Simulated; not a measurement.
# Ta2C: a trial structure relaxed, part 2 of 2

Where does this trial cell of Ta2C go when cell and atoms are let free?

DFT PBE, scalar-relativistic, plane waves, PAW. Earlier steps stand in the parts before.

## 4. Full relaxation

The end of the coarse run is made exact in the group found at a tolerance of 0.06 Å and reduced to its primitive cell.

input.yaml

```yaml
crystal:
  lattice:
    - [2.8664165904, 0.0, 0.0]
    - [-1.4332082952, 2.4823895851, 0.0]
    - [0.0, 0.0, 7.0091872706]
  atoms:
    - { symbol: Ta, position: [0.0, 0.0, 0.2106430377] }
    - { symbol: Ta, position: [0.0, 0.0, 0.7893569623] }
    - { symbol: C, position: [0.0, 0.0, 0.5] }
basis:
  ecutwfc: 420
kpoints:
  mp_grid: { grid: [18, 18, 8] }
hamiltonian:
  xc: pbe
scf:
  occupations: { method: gaussian, width: 0.1 }
output:
  forces: true
  stress: true
  eigenvalues: true
relax:
  adjacent_minimum: "off"
  f_tol: 0.01
  max_steps: 80
  cell: { stress_tol: 0.05 }
```

Started as:

```console
$ dft run input.yaml --threads 1 --pin off --max-ram 2560MiB --backend cpu --events-out ev --progress --plain --runs-dir out
```

What it wrote:

```text
Warning: RAYON_NUM_THREADS=1 ignored (pool sized by the plan → 1); use --threads N
[... 9 set-up lines as earlier in the session ...]
Crystal: 3 atoms, lattice volume = 49.874 Å³
Basis set: ecut = 420 eV, 995 PW (Γ), exchange–correlation on 40×40×96 points (8 copies of the dense FFT grid, shifted against one another)
Bands: 19, of which v1, the nominal top of the filled ones, is band 15 counted from 1 (14 counted from 0)
[... 2 set-up lines as earlier in the session ...]
k-points: 185 of 2592
[... 8 set-up lines as earlier in the session ...]
SCF iter   1: F=—  HF=-20111.230945 eV  |F-HF|=—  |Δ(HF+E_count)|=         —  Δρ=6.13e-3  dr2=6.22e-2  ethr=1.77e-3  ⟨swp⟩=5.0  Hψ=16471  notcnv=0
preconditioner: auto → none  [metal: Δε(μ)=0.008 eV  Ē_g=5.081 eV  σ=0.100 eV  W_gap=0.04  n_scr=4 (ndim 8)  ℏωp=19.7 eV  f_vac=0.000  D(μ)=3.61/eV (n_scr^D=38)  sad-step TF]
SCF iter   2: F=—  HF=-20111.229913 eV  |F-HF|=—  |Δ(HF+E_count)|=   1.03e-3  Δρ=5.12e-3  dr2=6.13e-2  ethr=2.07e-4  ⟨swp⟩=1.0  Hψ=4995  notcnv=0
SCF iter   3: F=—  HF=-20111.229725 eV  |F-HF|=—  |Δ(HF+E_count)|=   1.88e-4  Δρ=3.74e-3  dr2=4.94e-2  ethr=2.04e-4  ⟨swp⟩=2.0  Hψ=4992  notcnv=0
SCF iter   4: F=—  HF=-20111.224889 eV  |F-HF|=—  |Δ(HF+E_count)|=   4.84e-3  Δρ=8.74e-4  dr2=1.26e-3  ethr=1.65e-4  ⟨swp⟩=1.9  Hψ=4607  notcnv=0
SCF iter   5: F=—  HF=-20111.224820 eV  |F-HF|=—  |Δ(HF+E_count)|=   6.90e-5  Δρ=2.94e-4  dr2=2.36e-5  ethr=4.19e-6  ⟨swp⟩=1.9  Hψ=4751  notcnv=0
SCF iter   6: F=—  HF=-20111.224821 eV  |F-HF|=—  |Δ(HF+E_count)|=   6.64e-7  Δρ=5.32e-5  dr2=6.21e-7  ethr=7.86e-8  ⟨swp⟩=2.0  Hψ=5286  notcnv=0
SCF iter   7: F=-20111.224822 eV  HF=-20111.224822 eV  |F-HF|=5.74e-9  |Δ(HF+E_count)|=   8.09e-7  Δρ=6.28e-6  dr2=1.97e-8  ethr=3.33e-10  ⟨swp⟩=6.0  Hψ=15744  notcnv=0
SCF 1 converged in 7 iterations: F = -20111.224822 eV  dr2 = 1.97e-8
relax step   1: F+E_penalty+E_count = -20111.22482166 eV  Δ(F+E_penalty+E_count) = +0.000e0 eV  max|allowed force component| = 8.478e-2 eV/Å  Δτ_max = 0.0000 Å  P = +1.527 GPa  Ω = 49.874 Å³  (7 SCF iters, dr2 threshold 1.00e-7 eV, accepted)
Crystal: 3 atoms, lattice volume = 51.443 Å³
[... 2 set-up lines as earlier in the session ...]
iter 1 solved again at ethr=6.68e-4 eV; its pass at ethr=3.10e-3 eV (dr2=2.00e-1 eV) is discarded
SCF iter   1: F=—  HF=-20111.246883 eV  |F-HF|=—  |Δ(HF+E_count)|=         —  Δρ=1.39e-2  dr2=2.00e-1  ethr=6.68e-4  ⟨swp⟩=1.0  Hψ=23270  notcnv=0
preconditioner: auto → Kerker (q_TF=auto, 2.494 Å⁻¹)  [metal: Δε(μ)=0.003 eV  Ē_g=4.992 eV  σ=0.100 eV  W_gap=0.02  n_scr=10 (ndim 8)  ℏωp=19.4 eV  f_vac=0.000  D(μ)=3.19/eV (n_scr^D=36)]
SCF iter   2: F=—  HF=-20111.221569 eV  |F-HF|=—  |Δ(HF+E_count)|=   2.53e-2  Δρ=6.39e-3  dr2=3.97e-2  ethr=6.68e-4  ⟨swp⟩=1.0  Hψ=3515  notcnv=0
SCF iter   3: F=—  HF=-20111.212352 eV  |F-HF|=—  |Δ(HF+E_count)|=   9.22e-3  Δρ=1.24e-3  dr2=1.55e-3  ethr=1.32e-4  ⟨swp⟩=2.0  Hψ=4121  notcnv=0
SCF iter   4: F=—  HF=-20111.212012 eV  |F-HF|=—  |Δ(HF+E_count)|=   3.40e-4  Δρ=2.64e-4  dr2=4.91e-5  ethr=5.16e-6  ⟨swp⟩=2.1  Hψ=4698  notcnv=0
SCF iter   5: F=—  HF=-20111.211984 eV  |F-HF|=—  |Δ(HF+E_count)|=   2.75e-5  Δρ=4.17e-5  dr2=1.01e-6  ethr=1.64e-7  ⟨swp⟩=2.4  Hψ=5027  notcnv=0
SCF iter   6: F=-20111.211985 eV  HF=-20111.211985 eV  |F-HF|=1.26e-8  |Δ(HF+E_count)|=   2.52e-7  Δρ=6.88e-6  dr2=3.76e-8  ethr=1.00e-9  ⟨swp⟩=5.9  Hψ=15300  notcnv=0
SCF 2 converged in 6 iterations: F = -20111.211985 eV  dr2 = 3.76e-8
relax step   2: F+E_penalty+E_count = -20111.21198470 eV  Δ(F+E_penalty+E_count) = +1.284e-2 eV  max|allowed force component| = 6.647e-1 eV/Å  Δτ_max = 0.0408 Å  P = -3.765 GPa  Ω = 51.443 Å³  energy of the carried Pulay correction = -1.388e-3 eV  (6 SCF iters, dr2 threshold 3.00e-7 eV, rejected (line search))
Crystal: 3 atoms, lattice volume = 50.625 Å³
iter 1 solved again at ethr=8.86e-5 eV; its pass at ethr=3.10e-3 eV (dr2=2.66e-2 eV) is discarded
SCF iter   1: F=—  HF=-20111.248808 eV  |F-HF|=—  |Δ(HF+E_count)|=         —  Δρ=6.24e-3  dr2=2.69e-2  ethr=8.86e-5  ⟨swp⟩=1.0  Hψ=21591  notcnv=0
preconditioner: auto → Kerker (q_TF=auto, 2.500 Å⁻¹)  [metal: Δε(μ)=0.006 eV  Ē_g=5.036 eV  σ=0.100 eV  W_gap=0.04  n_scr=10 (ndim 8)  ℏωp=19.5 eV  f_vac=0.000  D(μ)=3.29/eV (n_scr^D=36)]
SCF iter   2: F=—  HF=-20111.243846 eV  |F-HF|=—  |Δ(HF+E_count)|=   4.96e-3  Δρ=3.39e-3  dr2=9.43e-3  ethr=8.86e-5  ⟨swp⟩=1.0  Hψ=3527  notcnv=0
SCF iter   3: F=—  HF=-20111.241035 eV  |F-HF|=—  |Δ(HF+E_count)|=   2.81e-3  Δρ=5.32e-4  dr2=4.36e-4  ethr=3.14e-5  ⟨swp⟩=2.2  Hψ=4509  notcnv=0
SCF iter   4: F=—  HF=-20111.240938 eV  |F-HF|=—  |Δ(HF+E_count)|=   9.73e-5  Δρ=1.42e-4  dr2=1.36e-5  ethr=1.45e-6  ⟨swp⟩=2.0  Hψ=4414  notcnv=0
SCF iter   5: F=—  HF=-20111.240925 eV  |F-HF|=—  |Δ(HF+E_count)|=   1.26e-5  Δρ=2.20e-5  dr2=2.09e-7  ethr=4.54e-8  ⟨swp⟩=2.1  Hψ=4556  notcnv=0
SCF iter   6: F=—  HF=-20111.240925 eV  |F-HF|=—  |Δ(HF+E_count)|=   9.47e-8  Δρ=4.99e-6  dr2=1.69e-8  ethr=6.96e-10  ⟨swp⟩=2.5  Hψ=5566  notcnv=0
SCF iter   7: F=—  HF=-20111.240925 eV  |F-HF|=—  |Δ(HF+E_count)|=  5.57e-10  Δρ=1.09e-6  dr2=6.56e-10  ethr=5.62e-11  ⟨swp⟩=2.1  Hψ=4547  notcnv=0
SCF iter   8: F=—  HF=-20111.240925 eV  |F-HF|=—  |Δ(HF+E_count)|=  2.66e-10  Δρ=2.55e-7  dr2=6.05e-11  ethr=2.19e-12  ⟨swp⟩=2.1  Hψ=4964  notcnv=0
SCF iter   9: F=-20111.240925 eV  HF=-20111.240925 eV  |F-HF|=3.64e-12  |Δ(HF+E_count)|=  1.46e-11  Δρ=5.59e-8  dr2=2.36e-12  ethr=1.00e-12  ⟨swp⟩=5.7  Hψ=14466  notcnv=0
the search or the solves at the SCF's close seem to have found levels that the self-consistency loop had missed (the run counts 3). By its estimate they hold under 1e-12 electrons; where the run keeps them, the occupations were computed again with them
SCF 3 converged in 9 iterations: F = -20111.240925 eV  dr2 = 2.36e-12
relax step   3: F+E_penalty+E_count = -20111.24092503 eV  Δ(F+E_penalty+E_count) = -1.610e-2 eV  max|allowed force component| = 8.561e-2 eV/Å  Δτ_max = 0.0126 Å  P = -0.721 GPa  Ω = 50.625 Å³  energy of the carried Pulay correction = -6.697e-4 eV  (9 SCF iters, accepted)
Crystal: 3 atoms, lattice volume = 50.359 Å³
Basis set: ecut = 420 eV, 971 PW (Γ), exchange–correlation on 40×40×96 points (8 copies of the dense FFT grid, shifted against one another)
iter 1 solved again at ethr=6.21e-4 eV; its pass at ethr=3.10e-3 eV (dr2=1.86e-1 eV) is discarded
SCF iter   1: F=—  HF=-20111.255286 eV  |F-HF|=—  |Δ(HF+E_count)|=         —  Δρ=1.11e-2  dr2=1.86e-1  ethr=6.21e-4  ⟨swp⟩=1.0  Hψ=20718  notcnv=0
preconditioner: auto → Kerker (q_TF=auto, 2.503 Å⁻¹)  [metal: Δε(μ)=0.001 eV  Ē_g=5.091 eV  σ=0.100 eV  W_gap=0.00  n_scr=10 (ndim 8)  ℏωp=19.6 eV  f_vac=0.000  D(μ)=3.41/eV (n_scr^D=36)]
SCF iter   2: F=—  HF=-20111.241364 eV  |F-HF|=—  |Δ(HF+E_count)|=   1.39e-2  Δρ=3.94e-3  dr2=2.55e-2  ethr=6.20e-4  ⟨swp⟩=1.1  Hψ=3528  notcnv=0
SCF iter   3: F=—  HF=-20111.238414 eV  |F-HF|=—  |Δ(HF+E_count)|=   2.95e-3  Δρ=7.58e-4  dr2=4.99e-4  ethr=8.51e-5  ⟨swp⟩=1.3  Hψ=3575  notcnv=0
SCF iter   4: F=—  HF=-20111.238354 eV  |F-HF|=—  |Δ(HF+E_count)|=   6.08e-5  Δρ=2.34e-4  dr2=5.08e-5  ethr=1.66e-6  ⟨swp⟩=1.7  Hψ=3933  notcnv=0
SCF iter   5: F=—  HF=-20111.238351 eV  |F-HF|=—  |Δ(HF+E_count)|=   2.65e-6  Δρ=4.49e-5  dr2=1.45e-6  ethr=1.69e-7  ⟨swp⟩=1.9  Hψ=4247  notcnv=0
SCF iter   6: F=-20111.238351 eV  HF=-20111.238351 eV  |F-HF|=1.09e-8  |Δ(HF+E_count)|=   2.38e-7  Δρ=6.12e-6  dr2=2.42e-8  ethr=1.00e-9  ⟨swp⟩=5.3  Hψ=13116  notcnv=0
SCF 4 converged in 6 iterations: F = -20111.238351 eV  dr2 = 2.42e-8
relax step   4: F+E_penalty+E_count = -20111.23835064 eV  Δ(F+E_penalty+E_count) = +2.574e-3 eV  max|allowed force component| = 2.535e-1 eV/Å  Δτ_max = 0.0051 Å  P = +1.221 GPa  Ω = 50.359 Å³  energy of the carried Pulay correction = -4.338e-4 eV  (6 SCF iters, dr2 threshold 3.00e-7 eV, rejected (line search))
Crystal: 3 atoms, lattice volume = 50.493 Å³
iter 1 solved again at ethr=2.68e-4 eV; its pass at ethr=3.10e-3 eV (dr2=8.03e-2 eV) is discarded
SCF iter   1: F=—  HF=-20111.249868 eV  |F-HF|=—  |Δ(HF+E_count)|=         —  Δρ=7.12e-3  dr2=8.02e-2  ethr=2.68e-4  ⟨swp⟩=1.0  Hψ=20680  notcnv=0
preconditioner: auto → Kerker (q_TF=auto, 2.502 Å⁻¹)  [metal: Δε(μ)=0.008 eV  Ē_g=5.026 eV  σ=0.100 eV  W_gap=0.05  n_scr=10 (ndim 8)  ℏωp=19.6 eV  f_vac=0.000  D(μ)=3.16/eV (n_scr^D=36)]
SCF iter   2: F=—  HF=-20111.243656 eV  |F-HF|=—  |Δ(HF+E_count)|=   6.21e-3  Δρ=2.51e-3  dr2=1.14e-2  ethr=2.67e-4  ⟨swp⟩=1.2  Hψ=3547  notcnv=0
SCF iter   3: F=—  HF=-20111.242369 eV  |F-HF|=—  |Δ(HF+E_count)|=   1.29e-3  Δρ=4.35e-4  dr2=1.52e-4  ethr=3.79e-5  ⟨swp⟩=1.4  Hψ=3583  notcnv=0
SCF iter   4: F=—  HF=-20111.242347 eV  |F-HF|=—  |Δ(HF+E_count)|=   2.22e-5  Δρ=1.17e-4  dr2=8.63e-6  ethr=5.05e-7  ⟨swp⟩=1.5  Hψ=3762  notcnv=0
SCF iter   5: F=—  HF=-20111.242338 eV  |F-HF|=—  |Δ(HF+E_count)|=   9.50e-6  Δρ=2.43e-5  dr2=6.09e-7  ethr=2.88e-8  ⟨swp⟩=2.0  Hψ=4413  notcnv=0
SCF iter   6: F=—  HF=-20111.242339 eV  |F-HF|=—  |Δ(HF+E_count)|=   1.21e-6  Δρ=4.36e-6  dr2=1.18e-8  ethr=2.03e-9  ⟨swp⟩=2.0  Hψ=4668  notcnv=0
SCF iter   7: F=—  HF=-20111.242339 eV  |F-HF|=—  |Δ(HF+E_count)|=  1.71e-10  Δρ=1.11e-6  dr2=1.03e-9  ethr=3.95e-11  ⟨swp⟩=2.0  Hψ=4635  notcnv=0
SCF iter   8: F=-20111.242339 eV  HF=-20111.242339 eV  |F-HF|=0.00e0  |Δ(HF+E_count)|=  7.28e-12  Δρ=1.95e-7  dr2=2.94e-11  ethr=1.00e-12  ⟨swp⟩=4.8  Hψ=17743  notcnv=0
the search or the solves at the SCF's close seem to have found levels that the self-consistency loop had missed (the run counts 1). By its estimate they hold under 1e-12 electrons; where the run keeps them, the occupations were computed again with them
SCF 5 converged in 8 iterations: F = -20111.242339 eV  dr2 = 2.94e-11
relax step   5: F+E_penalty+E_count = -20111.24233875 eV  Δ(F+E_penalty+E_count) = -1.414e-3 eV  max|allowed force component| = 3.925e-3 eV/Å  Δτ_max = 0.0003 Å  P = -0.008 GPa  Ω = 50.493 Å³  energy of the carried Pulay correction = -5.523e-4 eV  (8 SCF iters, accepted)
Initial wavefunctions: pseudopotential atomic-orbital guess (no wavefunctions were taken with the density)
iter 1 solved again at ethr=3.33e-8 eV; its pass at ethr=3.10e-3 eV (dr2=1.00e-5 eV) is discarded
SCF iter   1: F=—  HF=-20111.242899 eV  |F-HF|=—  |Δ(HF+E_count)|=         —  Δρ=2.30e-4  dr2=1.01e-6  ethr=3.33e-8  ⟨swp⟩=3.5  Hψ=26112  notcnv=0
preconditioner: auto → Kerker (q_TF=auto, 2.502 Å⁻¹)  [metal: Δε(μ)=0.016 eV  Ē_g=5.045 eV  σ=0.100 eV  W_gap=0.09  n_scr=10 (ndim 8)  ℏωp=19.6 eV  f_vac=0.000  D(μ)=3.34/eV (n_scr^D=36)]
SCF iter   2: F=—  HF=-20111.242956 eV  |F-HF|=—  |Δ(HF+E_count)|=   5.64e-5  Δρ=1.17e-4  dr2=2.21e-7  ethr=3.36e-9  ⟨swp⟩=2.0  Hψ=4084  notcnv=0
SCF iter   3: F=—  HF=-20111.242978 eV  |F-HF|=—  |Δ(HF+E_count)|=   2.26e-5  Δρ=5.21e-6  dr2=1.14e-9  ethr=7.37e-10  ⟨swp⟩=2.0  Hψ=4587  notcnv=0
SCF iter   4: F=—  HF=-20111.242978 eV  |F-HF|=—  |Δ(HF+E_count)|=   3.46e-8  Δρ=4.27e-7  dr2=4.66e-11  ethr=3.81e-12  ⟨swp⟩=2.2  Hψ=5096  notcnv=0
iter 5 did not close the SCF: its close was put off for the readings that it lacked (scf_convergence_deferred on its scf_iter line)
SCF iter   5: F=-20111.242978 eV  HF=-20111.242978 eV  |F-HF|=0.00e0  |Δ(HF+E_count)|=  1.24e-10  Δρ=3.47e-8  dr2=5.24e-13  ethr=1.00e-12  ⟨swp⟩=1.0  Hψ=3517  notcnv=0
iter 6 did not close the SCF: its close was put off for the readings that it lacked (scf_convergence_deferred on its scf_iter line)
SCF iter   6: F=-20111.242978 eV  HF=-20111.242978 eV  |F-HF|=1.09e-11  |Δ(HF+E_count)|=    0.00e0  Δρ=9.18e-9  dr2=1.54e-13  ethr=1.00e-12  ⟨swp⟩=1.0  Hψ=3515  notcnv=0
iter 7 did not close the SCF: its close was put off for the readings that it lacked (scf_convergence_deferred on its scf_iter line)
SCF iter   7: F=-20111.242978 eV  HF=-20111.242978 eV  |F-HF|=1.46e-11  |Δ(HF+E_count)|=    0.00e0  Δρ=2.71e-9  dr2=5.38e-15  ethr=1.00e-12  ⟨swp⟩=1.0  Hψ=3515  notcnv=0
iter 8 did not close the SCF: its close was put off for the readings that it lacked (scf_convergence_deferred on its scf_iter line)
SCF iter   8: F=-20111.242978 eV  HF=-20111.242978 eV  |F-HF|=1.09e-11  |Δ(HF+E_count)|=  7.28e-12  Δρ=8.03e-10  dr2=8.03e-16  ethr=1.00e-12  ⟨swp⟩=1.0  Hψ=3515  notcnv=0
SCF iter   9: F=-20111.242978 eV  HF=-20111.242978 eV  |F-HF|=7.28e-12  |Δ(HF+E_count)|=  7.28e-12  Δρ=2.58e-10  dr2=3.64e-17  ethr=1.00e-12  ⟨swp⟩=2.1  Hψ=8982  notcnv=0
SCF 6 converged in 9 iterations: F = -20111.242978 eV  dr2 = 3.64e-17
relax step   6: F+E_penalty+E_count = -20111.24297845 eV  Δ(F+E_penalty+E_count) = -6.397e-4 eV  max|allowed force component| = 3.894e-3 eV/Å  Δτ_max = 0.0000 Å  P = +0.008 GPa  Ω = 50.493 Å³  stress off target by 9.91e-3 GPa  SCF on the basis re-selected at this cell (its energy is not comparable with the rows above)  (9 SCF iters)
basis re-selected at this cell: Δ(F+E_penalty+E_count) = -6.397e-4 eV, ΔP = +0.016 GPa vs the last step (what re-selecting the basis moved, of the pressure what is left beyond the Pulay correction that the steps carried, after the strain that the cell walked since its last selection, with what the two solves' SCF thresholds leave and, on support functions, any second-order correction that the steps lacked; it is no measure of the basis error at this ecutwfc). This SCF's stress stands 9.91e-3 GPa from its target on what of the cell is left free (relax.cell.stress_tol is 5.00e-2 GPa) and its largest allowed force component is 3.89e-3 eV/Å (relax.f_tol is 1.00e-2 eV/Å): within both
SCF converged after 9 iterations
Free energy (F): -20111.242978 eV
Harris-Foulkes:  -20111.242978 eV  (|F-HF|=7.28e-12)
Internal energy: -20111.226264 eV  (E = F + TS)
E sigma→0 (E₀):  -20111.234621 eV
Entropy (-TS):   -0.016714 eV (-5.571 meV/atom)
Fermi energy:    14.389887 eV
--- Per-component energies (eV) ---
  E_band       = -298.745706
  E_kinetic    = 810.884201
  E_local      = -1524.685383  (includes V_loc(G=0)·N_el)
  E_nonlocal   = 59.418605
  E_hartree    = 524.683727
  E_xc         = -481.111501
  E_vxc        = -462.460531  (∫ρ·V_xc dr)
  E_paw        = -16891.603976  (= ΣΔE_a)
  E_vpaw       = -231.270364  (= ΣTr[D̂ρ^β])
  E_aug_tail   = 0.000313  (compensation charges beyond the density's cutoff)
  E_ewald      = -2608.812250
  E_smearing   = -0.016714  (= −TS)
  E_closure    = 0.000000  (closes the sum)
  Σ components = -20111.242978   (vs F -20111.242978, Δ=0.00e0)
--- Forces (eV/Å), atoms counted from 1 ---
  atom   1  Ta     0.00000000    -0.00000000    -0.00389375
  atom   2  Ta     0.00000000    -0.00000000     0.00389375
  atom   3  C      0.00000000     0.00000000     0.00000000
  max |Σ_I F_I| component: 5.78e-19 eV/Å
--- Stress (GPa, compression-positive) ---
        0.009911      -0.000000       0.000000
       -0.000000       0.009911       0.000000
        0.000000       0.000000       0.004845
  P = ⅓ Tr σ = 0.0082 GPa (0.082 kbar)
--- Band table (eV; the first three rows and the last of 185) ---
  k-point 0: bands = ["-53.3164", "-53.2924", "-20.2596", "-19.8561", "-19.3200", "-19.3200", "-19.2870", "-19.2870", "3.0968", "8.2686", "9.0203", "11.2449", "12.3177", "15.0574", "15.0574", "15.4086", "15.4086", "15.4408", "15.4408"]
  k-point 1: bands = ["-53.3164", "-53.2924", "-20.2575", "-19.8585", "-19.3199", "-19.3199", "-19.2872", "-19.2872", "3.1341", "8.0431", "9.1621", "11.0607", "12.6198", "15.0613", "15.0613", "15.4041", "15.4041", "15.4793", "15.4793"]
  k-point 2: bands = ["-53.3164", "-53.2924", "-20.2523", "-19.8641", "-19.3194", "-19.3194", "-19.2876", "-19.2876", "3.2295", "7.6351", "9.3744", "10.7862", "13.1765", "15.0712", "15.0712", "15.3929", "15.3929", "15.5835", "15.5835"]
  k-point 184: bands = ["-53.2233", "-53.2002", "-20.0643", "-20.0175", "-20.0175", "-19.9738", "-19.9738", "-19.7172", "6.0280", "10.8119", "11.2369", "11.2369", "12.4816", "12.4816", "14.1857", "14.1857", "14.9640", "14.9640", "18.6146"]
--- Relaxed structure (5 steps of the walk, 3 accepted, 1 SCFs on fresh bases) ---
  F+E_penalty+E_count = -20111.24297845 eV   max|allowed force component| = 3.894e-3 eV/Å   (the final SCF, on the basis selected at the relaxed cell)
  cell:  # Å, volume = 50.4927 Å³
    - [2.9059096455042126, 3.7493918596625746e-35, 0.0]
    - [-1.4529548227521063, 2.5165915741088805, 0.0]
    - [0.0, 0.0, 6.9045184197634795]
  atoms:
    - { symbol: Ta, position: [-2.4650702163202427e-38, 6.734697075211709e-38, 0.2088048983178598] }
    - { symbol: Ta, position: [-2.4650702163202427e-38, 6.734697075211709e-38, 0.79119510168214] }
    - { symbol: C, position: [4.930140432640485e-38, -1.3469394150423418e-37, 0.49999999999999994] }
```

Run time: 86 s. Hardware: 1 thread of Intel Xeon at 2.70GHz, shared host; peak memory 0.47 GiB.

The steps of the relaxation:

| step | energy from step 1 (eV/cell) | largest force component (eV/Å) | pressure (GPa) | volume (Å³) |
| --- | --- | --- | --- | --- |
| 1 | 0.0000 | 0.0848 | 1.53 | 49.87 |
| 2 | 0.0128 | 0.6647 | -3.77 | 51.44 |
| 3 | -0.0161 | 0.0856 | -0.72 | 50.62 |
| 4 | -0.0135 | 0.2535 | 1.22 | 50.36 |
| 5 | -0.0175 | 0.0039 | -0.01 | 50.49 |
| 6 | -0.0182 | 0.0039 | 0.01 | 50.49 |

Step 1 is the start. Step 6 repeats the geometry before it on a plane-wave basis chosen anew for that cell, so its energy need not be comparable with the rows above. Steps 2, 4 were tried and not accepted.

|  | before | after | change |
| --- | --- | --- | --- |
| a (Å) | 2.866 | 2.906 | +1.4 % |
| b (Å) | 2.866 | 2.906 | +1.4 % |
| c (Å) | 7.009 | 6.905 | -1.5 % |
| volume (Å³/atom) | 16.62 | 16.83 | +1.2 % |
| shortest distance (Å) | 2.028 | 2.011 | -0.9 % |
| space group (0.01 Å) | P6/mmm | P6/mmm | same |

The run keeps the 24 symmetry operations of the start, so it could not have lowered the symmetry.

## 5. Changed: hubbard.sites [{species: Ta, l: d, u_eff: 8.0}], hubbard.double_counting amf, eigensolver.kind davidson, accuracy low, ecutwfc left out

input.yaml

```yaml
crystal:
  lattice:
    - [2.9059096455, 0.0, 0.0]
    - [-1.4529548228, 2.5165915741, 0.0]
    - [0.0, 0.0, 6.9045184198]
  atoms:
    - { symbol: Ta, position: [0.0, 0.0, 0.2088048983] }
    - { symbol: Ta, position: [0.0, 0.0, 0.7911951017] }
    - { symbol: C, position: [0.0, 0.0, 0.5] }
kpoints:
  mp_grid: { grid: [18, 18, 8] }
hamiltonian:
  xc: pbe
  hubbard: { sites: [{ species: Ta, l: d, u_eff: 8.0 }], double_counting: amf }
scf:
  occupations: { method: gaussian, width: 0.1 }
  eigensolver: { kind: davidson }
output:
  forces: true
  eigenvalues: true
  stress: true
accuracy: low
```

Started as:

```console
$ dft run input.yaml --threads 1 --pin off --max-ram 2560MiB --backend cpu --events-out ev --progress --plain --runs-dir out
```

What it wrote (excerpt; [...] marks lines left out):

```text
Warning: RAYON_NUM_THREADS=1 ignored (pool sized by the plan → 1); use --threads N
Ta: projections on atomic orbitals take those of the free atom [Kr 4d10 4f14] 5s2 5p6 5d3 6s2, of charge +0.00 (hamiltonian.pseudopotentials.projection_atoms); the dataset's partial waves leave at most 6.0e-5 of an orbital's norm unspanned inside its sphere
C: projections on atomic orbitals take those of the free atom [He] 2s2 2p2, of charge +0.00 (hamiltonian.pseudopotentials.projection_atoms); the dataset's partial waves leave at most 3.7e-9 of an orbital's norm unspanned inside its sphere
[...]
[... 4 set-up lines as earlier in the session ...]
[...]
SCF converged after 10 iterations
Free energy (F): -20111.989315 eV
[...]
E sigma→0 (E₀):  -20111.983155 eV
Entropy (-TS):   -0.012318 eV (-4.106 meV/atom)
Fermi energy:    14.371370 eV
[...]
DFT+U double counting: amf (around mean field; hamiltonian.hubbard.double_counting)
--- Forces (eV/Å), atoms counted from 1 ---
  atom   1  Ta    -0.00000000     0.00000000    -0.27452097
  atom   2  Ta     0.00000000    -0.00000000     0.27452097
  atom   3  C     -0.00000000    -0.00000000     0.00000000
[...]
--- Stress (GPa, compression-positive) ---
       -1.918692       0.000000       0.000000
        0.000000      -1.918692       0.000000
        0.000000      -0.000000      16.545297
  P = ⅓ Tr σ = 4.2360 GPa (42.360 kbar)
--- Band table (eV; the first three rows and the last of 185) ---
  k-point 0: bands = ["-53.1628", "-53.1557", "-20.3023", "-19.9006", "-19.0639", "-19.0639", "-19.0306", "-19.0306", "2.6719", "8.2732", "8.8923", "10.5761", "11.7433", "14.4763", "14.4763", "14.8320", "14.8320", "15.6954", "15.6954"]
[...]
Occupation matrices written to <dir>
```

Wall time 19 s (1 thread of Intel Xeon at 2.70GHz, shared host); peak memory 0.55 GiB.

```
    run     ending                                          energy change  pressure (GPa)  gap (eV)  force (eV/Å)  cycles  time
 step 4  converged                                                      0             0.0      0.00          0.00       -  86 s
variant  converged  -248.8 meV/atom (U changed: no physical gain or loss)             4.2      0.00          0.27      10  19 s
```

Changing the Hubbard U, solver and accuracy level moves the energy by -248.8 meV/atom, and the pressure goes from 0.0 to 4.2 GPa and the largest force goes from 0.00 to 0.27 eV/Å. The U term adds an energy of its own, so the shift says nothing about which run is better.

## 6. What came out

What follows sums up all 2 parts.

| quantity | value |
| --- | --- |
| symmetry at the end (tolerance 0.05 Å) | space group P6/mmm (No. 191) |
| conventional cell | a = 2.906 Å, b = 2.906 Å, c = 6.905 Å, α = 90.00°, β = 90.00°, γ = 120.00° |
| volume | 16.83 Å³/atom |
| energy over the elements | +1.40 eV/atom |
| gap on the mesh | none (metal) |

**Reading.** The space group P6/mmm (No. 191) is kept, at nearly the size of the first guess. The formation energy is positive, so the separate elements lie lower. No finished test with a distortion of lower symmetry is shown, so the end may be a saddle point. Spin-orbit coupling is left out for Ta.
